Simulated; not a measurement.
# Hf2Te3: one candidate of a structure search, part 2 of 3

Aim: relax a trial structure of Hf2Te3 and see where it ends.

DFT PBE, scalar-relativistic, plane waves, PAW.

**4. Full relaxation**

The end of the coarse run is made exact in the group found at a tolerance of 0.06 Å and reduced to its primitive cell.

The input, input.yaml:

```yaml
crystal:
  lattice:
    - [3.0133432599, -5.6107444821, 0.0]
    - [3.0133432599, 5.6107444821, 0.0]
    - [0.0, 0.0, 5.8261518623]
  atoms:
    - { symbol: Hf, position: [0.0, 0.5, 0.0] }
    - { symbol: Hf, position: [0.5, 0.0, 0.0] }
    - { symbol: Te, position: [0.2452943023, 0.2452943023, 0.0] }
    - { symbol: Te, position: [0.7547056977, 0.7547056977, 0.0] }
    - { symbol: Te, position: [0.5, 0.5, 0.5] }
basis:
  ecutwfc: 420
kpoints:
  mp_grid: { grid: [8, 8, 6] }
hamiltonian:
  xc: pbe
scf:
  occupations: { method: gaussian, width: 0.1 }
output:
  forces: true
  stress: true
  eigenvalues: true
  write_density: true
  write_potential: true
  elf: true
  volumetric_format: npy
relax:
  adjacent_minimum: "off"
  f_tol: 0.01
  max_steps: 80
  cell: { stress_tol: 0.05 }
```

Run with:

```bash
> dft run input.yaml --threads 1 --pin off --max-ram 2560MiB --backend cpu --events-out ev --progress --plain --runs-dir out
```

The log of the run:

```text
Warning: RAYON_NUM_THREADS=1 ignored (pool sized by the plan → 1); use --threads N
[... 9 set-up lines as earlier in the session ...]
Crystal: 5 atoms, lattice volume = 197.007 Å³
Basis set: ecut = 420 eV, 3855 PW (Γ), exchange–correlation on 90×90×80 points (8 copies of the dense FFT grid, shifted against one another)
Bands: 60, of which v1, the nominal top of the filled ones, is band 50 counted from 1 (49 counted from 0)
[... 1 set-up line as earlier in the session ...]
Space group: Cmmm (ITA 65), of the structure as read, at distance tolerance 5.8e-5 Å
k-points: 84 of 384
[... 8 set-up lines as earlier in the session ...]
SCF iter   1: F=—  HF=-52378.216440 eV  |F-HF|=—  |Δ(HF+E_count)|=         —  Δρ=3.91e-3  dr2=5.47e-2  ethr=1.77e-3  ⟨swp⟩=6.7  Hψ=17913  notcnv=0
preconditioner: auto → LDOS  [metal: Δε(μ)=0.016 eV  Ē_g=10.464 eV  σ=0.100 eV  W_gap=0.09  n_scr=50 (ndim 8)  ℏωp=19.4 eV  f_vac=0.214  D(μ)=5.79/eV (n_scr^D=38)  β→1.0]
SCF iter   2: F=—  HF=-52378.207876 eV  |F-HF|=—  |Δ(HF+E_count)|=   8.56e-3  Δρ=1.66e-3  dr2=5.22e-3  ethr=5.47e-5  ⟨swp⟩=2.0  Hψ=8944  notcnv=0  defer=21
SCF iter   3: F=—  HF=-52378.207938 eV  |F-HF|=—  |Δ(HF+E_count)|=   6.15e-5  Δρ=4.45e-4  dr2=9.43e-4  ethr=5.22e-6  ⟨swp⟩=2.0  Hψ=9090  notcnv=0  defer=21
SCF iter   4: F=—  HF=-52378.208128 eV  |F-HF|=—  |Δ(HF+E_count)|=   1.90e-4  Δρ=3.13e-4  dr2=3.59e-4  ethr=9.43e-7  ⟨swp⟩=2.0  Hψ=8926  notcnv=0  defer=21
SCF iter   5: F=—  HF=-52378.208055 eV  |F-HF|=—  |Δ(HF+E_count)|=   7.27e-5  Δρ=8.00e-5  dr2=2.32e-5  ethr=3.59e-7  ⟨swp⟩=2.0  Hψ=8924  notcnv=0  defer=21
SCF iter   6: F=—  HF=-52378.208017 eV  |F-HF|=—  |Δ(HF+E_count)|=   3.87e-5  Δρ=3.68e-5  dr2=6.06e-6  ethr=2.32e-8  ⟨swp⟩=2.0  Hψ=9108  notcnv=0  defer=21
SCF iter   7: F=—  HF=-52378.208018 eV  |F-HF|=—  |Δ(HF+E_count)|=   9.97e-7  Δρ=1.65e-5  dr2=6.36e-7  ethr=6.06e-9  ⟨swp⟩=2.0  Hψ=9109  notcnv=0  defer=21
SCF iter   8: F=-52378.208018 eV  HF=-52378.208018 eV  |F-HF|=5.00e-8  |Δ(HF+E_count)|=   8.56e-8  Δρ=6.09e-6  dr2=9.14e-8  ethr=1.00e-10  ⟨swp⟩=15.1  Hψ=43069  notcnv=0
SCF 1 converged in 8 iterations: F = -52378.208018 eV  dr2 = 9.14e-8
relax step   1: F+E_penalty+E_count = -52378.20801788 eV  Δ(F+E_penalty+E_count) = +0.000e0 eV  max|allowed force component| = 9.679e-2 eV/Å  Δτ_max = 0.0000 Å  P = +0.037 GPa  Ω = 197.007 Å³  (8 SCF iters, dr2 threshold 1.00e-7 eV, accepted)
Crystal: 5 atoms, lattice volume = 197.615 Å³
Basis set: ecut = 420 eV, 3871 PW (Γ), exchange–correlation on 90×90×80 points (8 copies of the dense FFT grid, shifted against one another)
[... 2 set-up lines as earlier in the session ...]
iter 1 solved again at ethr=7.96e-6 eV; its pass at ethr=3.10e-3 eV (dr2=7.96e-3 eV) is discarded
SCF iter   1: F=—  HF=-52378.215408 eV  |F-HF|=—  |Δ(HF+E_count)|=         —  Δρ=1.42e-3  dr2=7.39e-3  ethr=7.96e-6  ⟨swp⟩=2.0  Hψ=23776  notcnv=0
preconditioner: auto → LDOS  [metal: Δε(μ)=0.006 eV  Ē_g=10.477 eV  σ=0.100 eV  W_gap=0.03  n_scr=46 (ndim 8)  ℏωp=19.4 eV  f_vac=0.208  D(μ)=6.47/eV (n_scr^D=46)  β→1.0]
SCF iter   2: F=—  HF=-52378.214078 eV  |F-HF|=—  |Δ(HF+E_count)|=   1.33e-3  Δρ=9.59e-4  dr2=2.08e-3  ethr=7.39e-6  ⟨swp⟩=2.0  Hψ=9260  notcnv=0
SCF iter   3: F=—  HF=-52378.213586 eV  |F-HF|=—  |Δ(HF+E_count)|=   4.92e-4  Δρ=2.60e-4  dr2=2.31e-4  ethr=2.08e-6  ⟨swp⟩=2.0  Hψ=9129  notcnv=0
SCF iter   4: F=—  HF=-52378.213499 eV  |F-HF|=—  |Δ(HF+E_count)|=   8.64e-5  Δρ=8.25e-5  dr2=3.18e-5  ethr=2.31e-7  ⟨swp⟩=2.0  Hψ=9017  notcnv=0
SCF iter   5: F=—  HF=-52378.213498 eV  |F-HF|=—  |Δ(HF+E_count)|=   1.41e-6  Δρ=2.37e-5  dr2=1.67e-6  ethr=3.18e-8  ⟨swp⟩=2.0  Hψ=7297  notcnv=0
SCF iter   6: F=—  HF=-52378.213498 eV  |F-HF|=—  |Δ(HF+E_count)|=   5.39e-7  Δρ=1.34e-5  dr2=7.61e-7  ethr=5.00e-10  ⟨swp⟩=12.0  Hψ=45397  notcnv=0
SCF iter   7: F=-52378.213498 eV  HF=-52378.213498 eV  |F-HF|=2.88e-8  |Δ(HF+E_count)|=   1.81e-7  Δρ=4.39e-6  dr2=5.20e-8  ethr=5.00e-10  ⟨swp⟩=9.3  Hψ=39016  notcnv=0
SCF 2 converged in 7 iterations: F = -52378.213498 eV  dr2 = 5.20e-8
  Residual-converged pass: ⟨swp⟩=1.0  Hψ=5378  notcnv=0  max |occ|·‖R‖ = 7.1e-9 eV (tolerance 1.0e-8 eV)  dr2=5.20e-8  dr2_onsite=1.75e-9  max |Δocc| = 3.7e-10
relax step   2: F+E_penalty+E_count = -52378.21349834 eV  Δ(F+E_penalty+E_count) = -5.480e-3 eV  max|allowed force component| = 1.068e-1 eV/Å  Δτ_max = 0.0124 Å  P = -0.242 GPa  Ω = 197.615 Å³  energy of the carried Pulay correction = -8.230e-5 eV  (7 SCF iters, dr2 threshold 5.00e-7 eV, accepted)
Crystal: 5 atoms, lattice volume = 196.547 Å³
Basis set: ecut = 420 eV, 3827 PW (Γ), exchange–correlation on 90×90×80 points (8 copies of the dense FFT grid, shifted against one another)
iter 1 solved again at ethr=6.39e-6 eV; its pass at ethr=3.10e-3 eV (dr2=6.39e-3 eV) is discarded
SCF iter   1: F=—  HF=-52378.217409 eV  |F-HF|=—  |Δ(HF+E_count)|=         —  Δρ=8.16e-4  dr2=6.25e-3  ethr=6.39e-6  ⟨swp⟩=2.0  Hψ=21077  notcnv=0
preconditioner: auto → LDOS  [metal: Δε(μ)=0.010 eV  Ē_g=10.487 eV  σ=0.100 eV  W_gap=0.06  n_scr=46 (ndim 8)  ℏωp=19.5 eV  f_vac=0.206  D(μ)=6.34/eV (n_scr^D=46)  β→1.0]
SCF iter   2: F=—  HF=-52378.216660 eV  |F-HF|=—  |Δ(HF+E_count)|=   7.50e-4  Δρ=4.49e-4  dr2=5.66e-4  ethr=6.25e-6  ⟨swp⟩=2.0  Hψ=9085  notcnv=0
SCF iter   3: F=—  HF=-52378.216555 eV  |F-HF|=—  |Δ(HF+E_count)|=   1.04e-4  Δρ=2.26e-4  dr2=1.84e-4  ethr=5.66e-7  ⟨swp⟩=2.3  Hψ=9103  notcnv=0
SCF iter   4: F=—  HF=-52378.216473 eV  |F-HF|=—  |Δ(HF+E_count)|=   8.22e-5  Δρ=5.45e-5  dr2=1.76e-5  ethr=1.84e-7  ⟨swp⟩=2.0  Hψ=8958  notcnv=0
SCF iter   5: F=—  HF=-52378.216472 eV  |F-HF|=—  |Δ(HF+E_count)|=   1.32e-6  Δρ=1.78e-5  dr2=1.23e-6  ethr=1.76e-8  ⟨swp⟩=2.1  Hψ=6114  notcnv=0
SCF iter   6: F=—  HF=-52378.216472 eV  |F-HF|=—  |Δ(HF+E_count)|=   2.63e-8  Δρ=9.82e-6  dr2=2.50e-7  ethr=5.00e-10  ⟨swp⟩=12.0  Hψ=46520  notcnv=0
SCF iter   7: F=-52378.216472 eV  HF=-52378.216472 eV  |F-HF|=8.13e-9  |Δ(HF+E_count)|=   1.77e-7  Δρ=2.58e-6  dr2=2.37e-8  ethr=2.50e-10  ⟨swp⟩=8.9  Hψ=33769  notcnv=0
SCF 3 converged in 7 iterations: F = -52378.216472 eV  dr2 = 2.37e-8
  Residual-converged pass: ⟨swp⟩=1.0  Hψ=5376  notcnv=0  max |occ|·‖R‖ = 7.1e-9 eV (tolerance 1.0e-8 eV)  dr2=2.37e-8  dr2_onsite=3.13e-8  max |Δocc| = 7.5e-11
relax step   3: F+E_penalty+E_count = -52378.21647172 eV  Δ(F+E_penalty+E_count) = -2.973e-3 eV  max|allowed force component| = 1.408e-2 eV/Å  Δτ_max = 0.0098 Å  P = -0.095 GPa  Ω = 196.547 Å³  energy of the carried Pulay correction = +6.236e-5 eV  (7 SCF iters, dr2 threshold 5.00e-7 eV, accepted)
[... 12 lines left out ...]
relax step   4: F+E_penalty+E_count = -52378.21791550 eV  Δ(F+E_penalty+E_count) = -1.444e-3 eV  max|allowed force component| = 7.097e-3 eV/Å  Δτ_max = 0.0034 Å  P = -0.032 GPa  Ω = 195.133 Å³  energy of the carried Pulay correction = +2.549e-4 eV  (7 SCF iters, dr2 threshold 1.29e-7 eV, accepted)
[... 9 lines left out ...]
relax step   5: F+E_penalty+E_count = -52378.21800498 eV  Δ(F+E_penalty+E_count) = -8.948e-5 eV  max|allowed force component| = 4.215e-4 eV/Å  Δτ_max = 0.0008 Å  P = -0.001 GPa  Ω = 195.081 Å³  energy of the carried Pulay correction = +2.620e-4 eV  (5 SCF iters, dr2 threshold 3.77e-8 eV, accepted)
[... 1 set-up line as earlier in the session ...]
iter 1 solved again at ethr=1.55e-7 eV; its pass at ethr=3.10e-3 eV (dr2=1.55e-4 eV) is discarded
SCF iter   1: F=—  HF=-52378.217369 eV  |F-HF|=—  |Δ(HF+E_count)|=         —  Δρ=7.35e-5  dr2=3.29e-7  ethr=1.55e-7  ⟨swp⟩=4.0  Hψ=32175  notcnv=0
preconditioner: auto → LDOS  [metal: Δε(μ)=0.003 eV  Ē_g=10.495 eV  σ=0.100 eV  W_gap=0.02  n_scr=46 (ndim 8)  ℏωp=19.5 eV  f_vac=0.203  D(μ)=6.25/eV (n_scr^D=46)  β→1.0]
SCF iter   2: F=—  HF=-52378.217777 eV  |F-HF|=—  |Δ(HF+E_count)|=   4.08e-4  Δρ=9.55e-6  dr2=1.88e-7  ethr=3.29e-10  ⟨swp⟩=3.0  Hψ=11443  notcnv=0
SCF iter   3: F=—  HF=-52378.217777 eV  |F-HF|=—  |Δ(HF+E_count)|=   2.00e-7  Δρ=4.70e-6  dr2=4.28e-8  ethr=1.88e-10  ⟨swp⟩=3.0  Hψ=10274  notcnv=0
SCF iter   4: F=—  HF=-52378.217777 eV  |F-HF|=—  |Δ(HF+E_count)|=   3.86e-8  Δρ=9.56e-7  dr2=1.83e-9  ethr=4.28e-11  ⟨swp⟩=2.0  Hψ=9259  notcnv=0
SCF iter   5: F=—  HF=-52378.217777 eV  |F-HF|=—  |Δ(HF+E_count)|=  3.78e-10  Δρ=3.02e-7  dr2=4.26e-10  ethr=1.83e-12  ⟨swp⟩=2.0  Hψ=9276  notcnv=0
SCF iter   6: F=—  HF=-52378.217777 eV  |F-HF|=—  |Δ(HF+E_count)|=  1.89e-10  Δρ=2.11e-7  dr2=1.71e-10  ethr=1.00e-12  ⟨swp⟩=2.0  Hψ=9086  notcnv=0
SCF iter   7: F=-52378.217777 eV  HF=-52378.217777 eV  |F-HF|=3.64e-11  |Δ(HF+E_count)|=  3.64e-11  Δρ=4.84e-8  dr2=9.93e-12  ethr=1.00e-12  ⟨swp⟩=6.1  Hψ=25011  notcnv=0
SCF 6 converged in 7 iterations: F = -52378.217777 eV  dr2 = 9.93e-12
relax step   6: F+E_penalty+E_count = -52378.21777654 eV  Δ(F+E_penalty+E_count) = +2.284e-4 eV  max|allowed force component| = 5.086e-4 eV/Å  Δτ_max = 0.0000 Å  P = -0.001 GPa  Ω = 195.081 Å³  stress off target by 6.10e-3 GPa  SCF on the basis re-selected at this cell (its energy is not comparable with the rows above)  (7 SCF iters)
basis re-selected at this cell: Δ(F+E_penalty+E_count) = +2.284e-4 eV, ΔP = +0.000 GPa vs the last step (what re-selecting the basis moved, of the pressure what is left beyond the Pulay correction that the steps carried, after the strain that the cell walked since its last selection, with what the two solves' SCF thresholds leave and, on support functions, any second-order correction that the steps lacked; it is no measure of the basis error at this ecutwfc). This SCF's stress stands 6.10e-3 GPa from its target on what of the cell is left free (relax.cell.stress_tol is 5.00e-2 GPa) and its largest allowed force component is 5.09e-4 eV/Å (relax.f_tol is 1.00e-2 eV/Å): within both
SCF converged after 7 iterations
Free energy (F): -52378.217777 eV
Harris-Foulkes:  -52378.217777 eV  (|F-HF|=3.64e-11)
Internal energy: -52378.186544 eV  (E = F + TS)
E sigma→0 (E₀):  -52378.202160 eV
Entropy (-TS):   -0.031233 eV (-6.247 meV/atom)
Fermi energy:    8.551976 eV
--- Per-component energies (eV) ---
  E_band       = -1386.469765
  E_kinetic    = 1384.354384
  E_local      = -20682.710764  (includes V_loc(G=0)·N_el)
  E_nonlocal   = -3420.626563
  E_hartree    = 10229.949821
  E_xc         = -967.963212
  E_vxc        = -837.972468  (∫ρ·V_xc dr)
  E_paw        = -27839.705133  (= ΣΔE_a)
  E_vpaw       = 1710.586388  (= ΣTr[D̂ρ^β])
  E_aug_tail   = -0.000562  (compensation charges beyond the density's cutoff)
  E_ewald      = -11081.484515
  E_smearing   = -0.031233  (= −TS)
  E_closure    = 0.000000  (closes the sum)
  Σ components = -52378.217777   (vs F -52378.217777, Δ=0.00e0)
--- Forces (eV/Å), atoms counted from 1 ---
  atom   1  Hf     0.00000000     0.00000000     0.00000000
  atom   2  Hf     0.00000000    -0.00000000     0.00000000
  atom   3  Te    -0.00050864    -0.00000000     0.00000000
  atom   4  Te     0.00050864     0.00000000    -0.00000000
  atom   5  Te     0.00000000    -0.00000000     0.00000000
  max |Σ_I F_I| component: 2.17e-19 eV/Å
--- Stress (GPa, compression-positive) ---
        0.006104       0.000000      -0.000000
        0.000000      -0.005346      -0.000000
       -0.000000      -0.000000      -0.003537
  P = ⅓ Tr σ = -0.0009 GPa (-0.009 kbar)
--- Band table (eV; the first three rows and the last of 84) ---
  k-point 0: bands = ["-54.4938", "-54.4618", "-29.1882", "-29.1403", "-29.1108", "-29.0881", "-29.0666", "-29.0360", "-29.0204", "-29.0192", "-29.0039", "-29.0014", "-28.4378", "-28.4089", "-28.3962", "-28.3146", "-28.3138", "-23.3309", "-23.2707", "-23.2255", "-23.1472", "-23.1422", "-22.5706", "-4.9245", "-4.5413", "-4.5399", "-4.5396", "-4.5343", "-4.4900", "-4.4644", "-4.4535", "-4.4469", "-4.4422", "-4.4126", "-4.3925", "-4.3912", "-4.3648", "-4.3460", "-1.9611", "-1.8234", "2.7191", "3.4239", "4.1720", "4.2048", "5.4981", "6.3086", "7.1003", "7.1295", "7.9808", "8.2903", "8.3870", "8.9674", "9.0646", "9.4697", "9.8122", "10.0423", "11.0682", "11.3747", "11.6309", "11.9727"]
  k-point 1: bands = ["-54.4938", "-54.4618", "-29.1882", "-29.1405", "-29.1108", "-29.0882", "-29.0666", "-29.0360", "-29.0203", "-29.0193", "-29.0039", "-29.0014", "-28.4377", "-28.4088", "-28.3963", "-28.3146", "-28.3138", "-23.3310", "-23.2707", "-23.2255", "-23.1472", "-23.1422", "-22.5706", "-4.8740", "-4.5413", "-4.5399", "-4.5396", "-4.5343", "-4.4900", "-4.4644", "-4.4535", "-4.4469", "-4.4422", "-4.4126", "-4.3925", "-4.3912", "-4.3647", "-4.3460", "-1.9753", "-1.9476", "2.4569", "4.0472", "4.2113", "4.2204", "5.5332", "5.6930", "6.8339", "7.8856", "8.0566", "8.2375", "8.5812", "8.8075", "9.0509", "9.5706", "9.9184", "10.0324", "11.0938", "11.3887", "11.4508", "11.6314"]
  k-point 2: bands = ["-54.4938", "-54.4618", "-29.1882", "-29.1408", "-29.1106", "-29.0883", "-29.0666", "-29.0360", "-29.0201", "-29.0194", "-29.0038", "-29.0014", "-28.4375", "-28.4087", "-28.3963", "-28.3146", "-28.3139", "-23.3311", "-23.2708", "-23.2255", "-23.1472", "-23.1422", "-22.5706", "-4.7609", "-4.5414", "-4.5399", "-4.5396", "-4.5343", "-4.4899", "-4.4644", "-4.4536", "-4.4470", "-4.4422", "-4.4126", "-4.3925", "-4.3912", "-4.3646", "-4.3460", "-2.2754", "-1.9202", "2.2607", "4.2244", "4.3311", "5.0904", "5.1048", "5.6065", "6.4163", "7.8678", "8.0052", "8.8210", "8.8409", "9.0710", "9.0799", "9.8260", "9.9106", "10.0719", "10.4273", "11.1995", "11.4247", "11.6326"]
  k-point 83: bands = ["-54.4938", "-54.4619", "-29.1892", "-29.1409", "-29.1105", "-29.0882", "-29.0664", "-29.0362", "-29.0275", "-29.0112", "-29.0041", "-29.0012", "-28.4374", "-28.4086", "-28.3963", "-28.3146", "-28.3139", "-23.3303", "-23.2715", "-23.2128", "-23.1614", "-23.1427", "-22.5701", "-4.6279", "-4.5405", "-4.5353", "-4.5350", "-4.4918", "-4.4642", "-4.4535", "-4.4466", "-4.4463", "-4.4422", "-4.4129", "-4.3929", "-4.3570", "-4.3454", "-4.2291", "-2.4242", "-2.3234", "2.2813", "2.4346", "5.0355", "5.3702", "6.1310", "6.3703", "6.5174", "7.1536", "7.8553", "7.9171", "9.0191", "9.4161", "9.9533", "9.9601", "10.1518", "10.1889", "10.8549", "10.8682", "11.7287", "11.9583"]
--- Relaxed structure (5 steps of the walk, 5 accepted, 1 SCFs on fresh bases) ---
  F+E_penalty+E_count = -52378.21777654 eV   max|allowed force component| = 5.086e-4 eV/Å   (the final SCF, on the basis selected at the relaxed cell)
  cell:  # Å, volume = 195.0812 Å³
    - [3.0439982087289885, -5.6055917675043245, 1.2381617251908362e-33]
    - [3.0439982087289885, 5.6055917675043245, 2.3524184465096698e-33]
    - [3.4711056042756605e-33, 5.7851760071261006e-34, 5.7163599065839135]
  atoms:
    - { symbol: Hf, position: [5.551115123125783e-17, 0.5, -4.276423536147513e-50] }
    - { symbol: Hf, position: [0.5, 5.551115123125783e-17, -2.1382117680737565e-50] }
    - { symbol: Te, position: [0.24502805746568604, 0.24502805746568604, -2.1382117680737565e-50] }
    - { symbol: Te, position: [0.754971942534314, 0.754971942534314, -8.552847072295026e-50] }
    - { symbol: Te, position: [0.5000000000000001, 0.5000000000000001, 0.49999999999999994] }
```

Run time: 7.7 min. Hardware: 1 thread of Intel Xeon Platinum 8259CL at 2.50GHz (Skylake/Cascade Lake), shared host; peak memory 0.99 GiB.

Step by step:

| step | E - E(step 1) (eV/cell) | largest force component (eV/Å) | pressure (GPa) | volume (Å³) |
| --- | --- | --- | --- | --- |
| 1 | 0.0000 | 0.0968 | 0.04 | 197.01 |
| 2 | -0.0055 | 0.1067 | -0.24 | 197.62 |
| 3 | -0.0085 | 0.0141 | -0.10 | 196.55 |
| 4 | -0.0099 | 0.0071 | -0.03 | 195.13 |
| 5 | -0.0100 | 0.0004 | 0.00 | 195.08 |
| 6 | -0.0098 | 0.0005 | 0.00 | 195.08 |

Step 1 is the start. Step 6 repeats the geometry before it on a plane-wave basis chosen anew for that cell, so its energy need not be comparable with the rows above.

Lengths and angles in the start's conventional setting:

|  | before | after | change |
| --- | --- | --- | --- |
| a (Å) | 6.027 | 6.088 | +1.0 % |
| b (Å) | 11.221 | 11.211 | -0.1 % |
| c (Å) | 5.826 | 5.716 | -1.9 % |
| volume (Å³/atom) | 39.40 | 39.02 | -1.0 % |
| shortest distance (Å) | 2.806 | 2.803 | -0.1 % |
| space group (0.01 Å) | Cmmm | Cmmm | same |

The run keeps the 8 symmetry operations of the start, so it could not have lowered the symmetry.

Axes a, b and c in the maps are those of this run's conventional cell (a, b, c = 6.088, 11.211, 5.716 Å).

Density in a lattice plane of the grid's cell (edges 6.09 and 11.21 Å, at 0.000 of the third edge), which holds Hf and Te.

Ten even steps from ' ' (0.11 e/Å³) to '@' (28.03 e/Å³):
```
      ....          ....    
                            
                            
      ::::          ::::    
    ::@@@@::      ::@@@@::  
      ::::          ::::    
                            
                            
      ....          ....    
      ==++..      ..++==    
      ....          ....    
                            
                            
      ::::          ::::    
    ::@@@@::      ::@@@@::  
      ::::          ::::    
                            
                            
      ....          ....    
    ..++==          ==++..  
```
Columns run along the first of these edges and rows up along the second, over one cell in 14 and 20 even steps from the bottom left corner. Atoms in the plane (fractional): Hf at (0.25, 0.25), Hf at (0.75, 0.75), Hf at (0.25, 0.75), Hf at (0.75, 0.25), Te at (0.25, 1.00), Te at (0.75, 0.50), Te at (0.25, 0.50), Te at (0.75, 0.00).

ELF in the same plane.

Ten even steps from '0' (0.05) to '9' (0.80):
```
35522553552255
24788742478874
21122123212211
41499525259941
43899834389983
52599414149952
32122112112212
24788742478874
35522553552255
45300255520035
35522553552255
24788742478874
32122112112212
52599414149952
43899834389983
41499525259941
21122123212211
24788742478874
35522553552255
55200354530025
```
Columns run along the first of these edges and rows up along the second, over one cell in 14 and 20 even steps from the bottom left corner. Atoms in the plane (fractional): Hf at (0.25, 0.25), Hf at (0.75, 0.75), Hf at (0.25, 0.75), Hf at (0.75, 0.25), Te at (0.25, 1.00), Te at (0.75, 0.50), Te at (0.25, 0.50), Te at (0.75, 0.00).

Both are smooth fields of the valence electrons: close to the nuclei they are not physical.

The highest ELF values outside the cores: 0.74 beside Te, off the lines to its neighbours, 1.4 Å from Te; 0.71 on the Te–Hf line, 1.3 Å from Te; 0.70 between the atoms, 2.0 Å from Hf.

**5. Second relaxation, mesh chosen anew**

The input, input.yaml:

```yaml
crystal:
  lattice:
    - [3.0439982087, -5.6055917675, 0.0]
    - [3.0439982087, 5.6055917675, 0.0]
    - [0.0, 0.0, 5.7163599066]
  atoms:
    - { symbol: Hf, position: [0.0, 0.5, 0.0] }
    - { symbol: Hf, position: [0.5, 0.0, 0.0] }
    - { symbol: Te, position: [0.2450280575, 0.2450280575, 0.0] }
    - { symbol: Te, position: [0.7549719425, 0.7549719425, 0.0] }
    - { symbol: Te, position: [0.5, 0.5, 0.5] }
basis:
  ecutwfc: 420
kpoints:
  mp_grid: { grid: [8, 8, 8] }
hamiltonian:
  xc: pbe
scf:
  occupations: { method: gaussian, width: 0.1 }
output:
  forces: true
  stress: true
  eigenvalues: true
relax:
  adjacent_minimum: "off"
  f_tol: 0.01
  max_steps: 80
  cell: { stress_tol: 0.05 }
```

Run with:

```bash
> dft run input.yaml --threads 1 --pin off --max-ram 2560MiB --backend cpu --events-out ev --progress --plain --runs-dir out
```

The log of the run, shortened:

```text
Warning: RAYON_NUM_THREADS=1 ignored (pool sized by the plan → 1); use --threads N
[...]
[... 4 set-up lines as earlier in the session ...]
[...]
Crystal: 5 atoms, lattice volume = 195.081 Å³
[...]
  cell:  # Å, volume = 195.2623 Å³
    - [3.0452865536789955, -5.599164579672964, 0.0]
    - [3.0452865536789955, 5.599164579672964, 0.0]
    - [0.0, 0.0, 5.7258106036609275]
  atoms:
    - { symbol: Hf, position: [0.0, 0.5, 0.0] }
    - { symbol: Hf, position: [0.5, 0.0, 0.0] }
    - { symbol: Te, position: [0.24569859532160235, 0.24569859532160235, 0.0] }
    - { symbol: Te, position: [0.7543014046783977, 0.7543014046783977, 0.0] }
    - { symbol: Te, position: [0.5, 0.5, 0.5] }
```

Wall time 4.2 min (1 thread of Intel Xeon Platinum 8259CL at 2.50GHz (Skylake/Cascade Lake), shared host); peak memory 1.1 GiB.

Step by step:

| step | E - E(step 1) (eV/cell) | largest force component (eV/Å) | pressure (GPa) | volume (Å³) |
| --- | --- | --- | --- | --- |
| 1 | 0.0000 | 0.0301 | 0.00 | 195.08 |
| 2 | -0.0002 | 0.0319 | 0.03 | 195.24 |
| 3 | -0.0003 | 0.0057 | 0.02 | 195.26 |
| 4 | -0.0003 | 0.0057 | 0.02 | 195.26 |

Step 1 is the start. Step 4 repeats the geometry before it on a plane-wave basis chosen anew for that cell, so its energy need not be comparable with the rows above.

Lengths and angles in the start's conventional setting:

|  | before | after | change |
| --- | --- | --- | --- |
| a (Å) | 6.088 | 6.091 | 0.0 % |
| b (Å) | 11.211 | 11.198 | -0.1 % |
| c (Å) | 5.716 | 5.726 | +0.2 % |
| volume (Å³/atom) | 39.02 | 39.05 | +0.1 % |
| shortest distance (Å) | 2.803 | 2.800 | -0.1 % |
| space group (0.01 Å) | Cmmm | Cmmm | same |

The run keeps the 8 symmetry operations of the start, so it could not have lowered the symmetry.

[end of part 2 of 3]
